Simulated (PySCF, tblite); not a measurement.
# C2H14N2Si4: infrared bands, NMR shifts, electronic excitations and core binding energies in gas and solvents, part 4 of 4

tblite 0.8.0 and PySCF 2.14.0. Atoms count from 0. The steps go on from the part before.

**9. Shielding tensors: PBE0/pcSseg-1 in benzene**

Job settings and geometry (Å):

```
{"job": {"kind": "nmr", "xc": "PBE0", "basis": "pcSseg-1", "solvent": "benzene", "pop": true}, "charge": 0, "multiplicity": 1}
Si    -2.334975    -1.734871     0.420189
N     -1.501124    -0.221881     0.162901
Si    -2.250606     1.348770     0.342940
C     -0.067627    -0.352400    -0.136981
C      0.852548    -0.194761     1.090051
Si     2.637903    -0.093912     0.476620
N      2.337667     0.630839    -1.085124
Si     0.656261     0.756975    -1.519764
H     -2.280938    -2.582931    -0.813299
H     -3.756840    -1.449473     0.767367
H     -1.697445    -2.527416     1.520722
H     -3.523281     1.158283     1.097132
H     -2.567874     2.003765    -0.965638
H     -1.351544     2.273055     1.101672
H      0.103103    -1.369121    -0.547518
H      0.619680     0.754738     1.603198
H      0.687030    -1.002043     1.822526
H      3.508258     0.748577     1.355164
H      3.285914    -1.442069     0.376186
H      3.082964     0.939115    -1.699277
H      0.117890     2.153598    -1.448912
H      0.362029     0.234769    -2.889588
```

Method: GIAO PBE0/pcSseg-1 NMR shielding, non-relativistic, IEF-PCM benzene.

What it wrote:

```text
coarse grid: 19472 points
cycle   1  E = -1351.2827852224  dE =  4.691e-01  |g| = 5.744e-01  |ddm| = 4.286e+00
cycle   2  E = -1351.2029606293  dE =  7.982e-02  |g| = 8.201e-01  |ddm| = 1.258e+00
cycle   3  E = -1351.3530198860  dE = -1.501e-01  |g| = 8.009e-02  |ddm| = 8.539e-01
cycle   4  E = -1351.3541945207  dE = -1.175e-03  |g| = 3.538e-02  |ddm| = 1.055e-01
cycle   5  E = -1351.3544681132  dE = -2.736e-04  |g| = 1.038e-02  |ddm| = 3.928e-02
cycle   6  E = -1351.3544881729  dE = -2.006e-05  |g| = 3.299e-03  |ddm| = 1.103e-02
cycle   7  E = -1351.3544904941  dE = -2.321e-06  |g| = 5.676e-04  |ddm| = 3.194e-03
final grid: 167312 points
cycle   8  E = -1351.3951706227  dE = -2.446e-05  |g| = 7.555e-03  |ddm| = 2.611e-02
cycle   9  E = -1351.3951540484  dE =  1.657e-05  |g| = 1.125e-02  |ddm| = 1.825e-02
cycle  10  E = -1351.3951842866  dE = -3.024e-05  |g| = 7.592e-04  |ddm| = 1.097e-02
cycle  11  E = -1351.3951843756  dE = -8.894e-08  |g| = 3.588e-04  |ddm| = 8.706e-04
cycle  12  E = -1351.3951844036  dE = -2.802e-08  |g| = 5.540e-05  |ddm| = 3.392e-04
cycle  13  E = -1351.3951844040  dE = -4.366e-10  |g| = 3.275e-05  |ddm| = 7.659e-05
cycle  14  E = -1351.3951844043  dE = -2.456e-10  |g| = 4.447e-06  |ddm| = 3.223e-05
converged SCF energy = -1351.3951844043

GIAO shielding tensors (ppm)
atom      isotropic    diamagn.    paramagn.     s11        s22        s33       span
  0 Si     396.017     879.914    -483.897    342.515    365.861    479.675    137.160
  1 N      259.027     327.103     -68.076    227.296    246.469    303.315     76.019
  2 Si     405.041     879.890    -474.850    366.201    380.891    468.031    101.830
  3 C      140.541     251.298    -110.757    107.312    134.715    179.596     72.284
  4 C      170.910     253.598     -82.689    146.377    176.402    189.949     43.572
  5 Si     374.160     879.751    -505.591    335.716    357.231    429.533     93.818
  6 N      258.659     325.528     -66.869    234.076    239.252    302.650     68.575
  7 Si     383.392     881.547    -498.155    353.165    365.789    431.221     78.056
  8 H       26.673      29.271      -2.598     22.862     24.832     32.325      9.463
  9 H       26.552      28.965      -2.413     22.787     25.162     31.706      8.918
 10 H       26.499      29.623      -3.124     22.451     25.281     31.766      9.315
 11 H       26.673      29.429      -2.756     22.917     25.407     31.695      8.778
 12 H       26.628      29.417      -2.789     22.933     24.515     32.436      9.503
 13 H       26.377      30.264      -3.887     22.651     25.393     31.086      8.435
 14 H       28.407      35.030      -6.623     23.585     30.098     31.539      7.954
 15 H       29.684      33.066      -3.382     25.068     29.033     34.952      9.884
 16 H       29.759      32.063      -2.304     24.762     28.373     36.142     11.380
 17 H       26.318      27.989      -1.671     23.082     23.621     32.252      9.170
 18 H       26.412      28.670      -2.258     23.124     23.749     32.363      9.239
 19 H       31.297      28.855       2.442     21.901     26.721     45.269     23.368
 20 H       26.114      30.813      -4.699     22.025     25.422     30.894      8.869
 21 H       26.453      30.059      -3.606     23.186     24.421     31.752      8.567
```

Run time: 1.8 min. Hardware: 1 thread of Arm Neoverse N1, shared host; peak memory 1.4 GiB.

Key values: δ C3 44.3, C4 14.0, Si5 -22.2, Si7 -31.5, H20 5.14, H17 4.94 ppm.

**10. Nuclear shieldings: PBE0/pcSseg-1 in methanol**

The job, as its differences from that of step 9:

```diff
@@ -1,2 +1,2 @@
-{"job": {"kind": "nmr", "xc": "PBE0", "basis": "pcSseg-1", "solvent": "benzene", "pop": true}, "charge": 0, "multiplicity": 1}
+{"job": {"kind": "nmr", "xc": "PBE0", "basis": "pcSseg-1", "solvent": "methanol", "pop": false}, "charge": 0, "multiplicity": 1}
 Si    -2.334975    -1.734871     0.420189
```

With the program's defaults for keys left out, this is: GIAO PBE0/pcSseg-1 NMR shielding, non-relativistic, IEF-PCM methanol.

What it wrote:

```text
coarse grid: 19472 points
cycle   1  E = -1351.2852777117  dE =  4.670e-01  |g| = 5.721e-01  |ddm| = 4.285e+00
cycle   2  E = -1351.2081660693  dE =  7.711e-02  |g| = 8.124e-01  |ddm| = 1.262e+00
cycle   3  E = -1351.3551856149  dE = -1.470e-01  |g| = 7.722e-02  |ddm| = 8.373e-01
cycle   4  E = -1351.3562340401  dE = -1.048e-03  |g| = 3.509e-02  |ddm| = 9.857e-02
cycle   5  E = -1351.3565055625  dE = -2.715e-04  |g| = 9.792e-03  |ddm| = 3.779e-02
cycle   6  E = -1351.3565228198  dE = -1.726e-05  |g| = 3.169e-03  |ddm| = 1.007e-02
cycle   7  E = -1351.3565249487  dE = -2.129e-06  |g| = 5.629e-04  |ddm| = 3.119e-03
final grid: 167312 points
cycle   8  E = -1351.3971926531  dE = -2.465e-05  |g| = 7.498e-03  |ddm| = 2.608e-02
cycle   9  E = -1351.3971771336  dE =  1.552e-05  |g| = 1.104e-02  |ddm| = 1.799e-02
cycle  10  E = -1351.3972061497  dE = -2.902e-05  |g| = 7.499e-04  |ddm| = 1.057e-02
cycle  11  E = -1351.3972062357  dE = -8.596e-08  |g| = 3.522e-04  |ddm| = 8.376e-04
cycle  12  E = -1351.3972062627  dE = -2.702e-08  |g| = 5.405e-05  |ddm| = 3.276e-04
cycle  13  E = -1351.3972062631  dE = -4.093e-10  |g| = 3.261e-05  |ddm| = 7.725e-05
cycle  14  E = -1351.3972062633  dE = -2.419e-10  |g| = 4.204e-06  |ddm| = 3.191e-05
converged SCF energy = -1351.3972062633

GIAO shielding tensors (ppm)
atom      isotropic    diamagn.    paramagn.     s11        s22        s33       span
  0 Si     396.190     879.875    -483.685    343.278    365.971    479.319    136.041
  1 N      258.720     327.116     -68.396    227.007    246.097    303.056     76.049
  2 Si     405.165     879.868    -474.703    366.628    380.529    468.339    101.711
  3 C      140.752     251.458    -110.707    107.159    135.256    179.840     72.682
  4 C      170.914     253.656     -82.742    146.028    176.695    190.019     43.990
  5 Si     374.021     879.706    -505.686    335.558    357.300    429.204     93.646
  6 N      258.916     325.783     -66.866    234.374    240.006    302.370     67.996
  7 Si     383.447     881.516    -498.069    353.029    365.885    431.426     78.397
  8 H       26.697      29.301      -2.604     22.888     24.860     32.344      9.456
  9 H       26.570      28.982      -2.413     22.815     25.180     31.714      8.900
 10 H       26.512      29.632      -3.121     22.465     25.297     31.773      9.308
 11 H       26.687      29.449      -2.762     22.941     25.419     31.701      8.760
 12 H       26.668      29.486      -2.818     22.982     24.550     32.472      9.489
 13 H       26.371      30.263      -3.892     22.651     25.395     31.068      8.418
 14 H       28.288      34.891      -6.604     23.450     29.948     31.465      8.015
 15 H       29.644      32.993      -3.349     25.020     28.988     34.923      9.902
 16 H       29.699      31.979      -2.280     24.686     28.302     36.108     11.422
 17 H       26.359      28.057      -1.698     23.130     23.657     32.290      9.161
 18 H       26.458      28.743      -2.285     23.180     23.784     32.411      9.231
 19 H       30.932      28.551       2.381     21.499     26.200     45.098     23.599
 20 H       26.165      30.911      -4.746     22.089     25.467     30.939      8.850
 21 H       26.482      30.111      -3.629     23.227     24.440     31.779      8.553
```

It took 100 s on 1 thread of Arm Neoverse N1, shared host; peak memory 1.4 GiB.

This run: δ C3 44.7, C4 14.6, Si5 -22.2, Si7 -31.7, H20 5.08, H17 4.88 ppm.

**11. Comparing the runs: NMR shifts**

Shifts (ppm) of some atoms, chosen among heavy atoms and hydrogens apart, means over like atoms, with basis size and wall time:

| run | C3 | H14 | H19 | Si5 | Si0 | N6 | N1 | functions | time |
| --- | --- | --- | --- | --- | --- | --- | --- | --- | --- |
| PBE0/pcSseg-1 | 44.0 | 2.78 | -0.34 | -22.2 | -48.4 | 7.2 | 6.3 | 234 | 2.1 min |
| CAM-B3LYP/pcSseg-1 | 43.0 | 2.60 | -0.38 | -24.9 | -51.3 | 8.8 | 7.9 | 234 | 2.2 min |
| PBE0/pcSseg-1 in benzene | 44.3 | 2.85 | -0.04 | -22.2 | -48.6 | 8.4 | 8.0 | 234 | 1.8 min |
| PBE0/pcSseg-1 in methanol | 44.7 | 2.95 | 0.31 | -22.2 | -48.9 | 9.6 | 9.8 | 234 | 100 s |

The continuum's effect on the ground state:

| solvent | ε | polarisation energy (Eh) | μ (D) |
| --- | --- | --- | --- |
| benzene | 2.27 | -0.0017 | 1.25 |
| methanol | 32.61 | -0.0039 | 1.41 |

**12. Outcome**

This closing draws on all 4 parts.

```
                                                                quantity                                                      value
                               strongest single infrared mode (GFN2-xTB)                                       814 cm⁻¹, 707 km/mol
                                            zero-point energy (GFN2-xTB)                                              92.5 kcal/mol
                                                             point group                                                         C1
                                    rotational constants (main isotopes)                                       1.60, 0.62, 0.54 GHz
                                  ¹³C shifts against TMS (PBE0/pcSseg-1)                                             44.0, 13.5 ppm
  ¹H shifts against TMS (PBE0/pcSseg-1, means over atoms taken as alike)  5.19, 4.98, 4.89, 4.84, 4.72, 2.78, 1.55, 1.46, -0.34 ppm
²⁹Si shifts against TMS (PBE0/pcSseg-1, means over atoms taken as alike)                                    -22.2, -31.4, -48.4 ppm
                                  ¹⁵N shifts against NH3 (PBE0/pcSseg-1)                                               7.2, 6.3 ppm
                                   surface potential, least and greatest                                         -0.37 V and 1.47 V
                                         lowest singlet (PBE0/def2-SVPD)                                5.39 eV (230 nm), f = 0.005
                                brightest single state of those computed                                state 5, 6.37 eV, f = 0.019
                                                          lowest triplet                                                    5.12 eV
                                       vertical ionisation energy (ΔSCF)                                                    8.34 eV
                                       Si1s binding energies, SCAN/pcX-2                   Si0 1846.67, Si5 1846.58, Si7 1846.49 eV
                                       Si2p binding energies, SCAN/pcX-2                      Si0 107.02, Si5 106.92, Si7 106.86 eV
                                        N1s binding energies, SCAN/pcX-2                                    N6 404.03, N1 403.82 eV
                                        C1s binding energies, SCAN/pcX-2                                    C3 291.06, C4 290.00 eV
                           range of the shift of N1 (PBE0/pcSseg-1 runs)                                             6.3 to 9.8 ppm
```

In words: No mode is imaginary among the 60: a minimum at this level. Unscaled tight-binding wavenumbers are off by several per cent, some by more. Its intensities can rank the bands wrongly. The optimisation took 12 steps and gained 0.293 eV; among the close pairs (by a distance rule), Si0–H8 changed most, from 1.443 to 1.498 Å (PBE0/def2-SVP). At PBE0/pcSseg-1: The widest tensor belongs to Si0, Si2: span 120 ppm, with a paramagnetic part of -480 ppm. The lowest singlet, at 5.39 eV, is HOMO→LUMO 0.92 and is weak; of the 10 states computed, the strongest absorption comes from states 6 to 7 together at 6.47 eV. The lowest triplet lies 0.27 eV below the lowest singlet (triplets in Tamm-Dancoff, singlets in full TDDFT). The orbital energy would give 6.80 eV for ionisation, ΔSCF gives 8.34 eV. The N1s levels kept as sound span 0.21 eV, from N1 (nitrogen bonded to C, 2 Si) up to N6 (nitrogen bonded to 2 Si, H, in a 5-membered ring). C3 (sp3 CH bonded to N and Si) binds its C1s electron 1.06 eV more tightly than C4 (sp3 CH2 bonded to Si). At one level, PBE0/pcSseg-1: Across the 3 runs the shift of N1 moves most, between 6.3 (PBE0/pcSseg-1) and 9.8 ppm (PBE0/pcSseg-1 in methanol). Most of that comes from the computed reference, not from the atom's own shielding. The continuum holds electrostatics alone: no hydrogen bonds to the solvent, and the gas-phase geometry is kept.
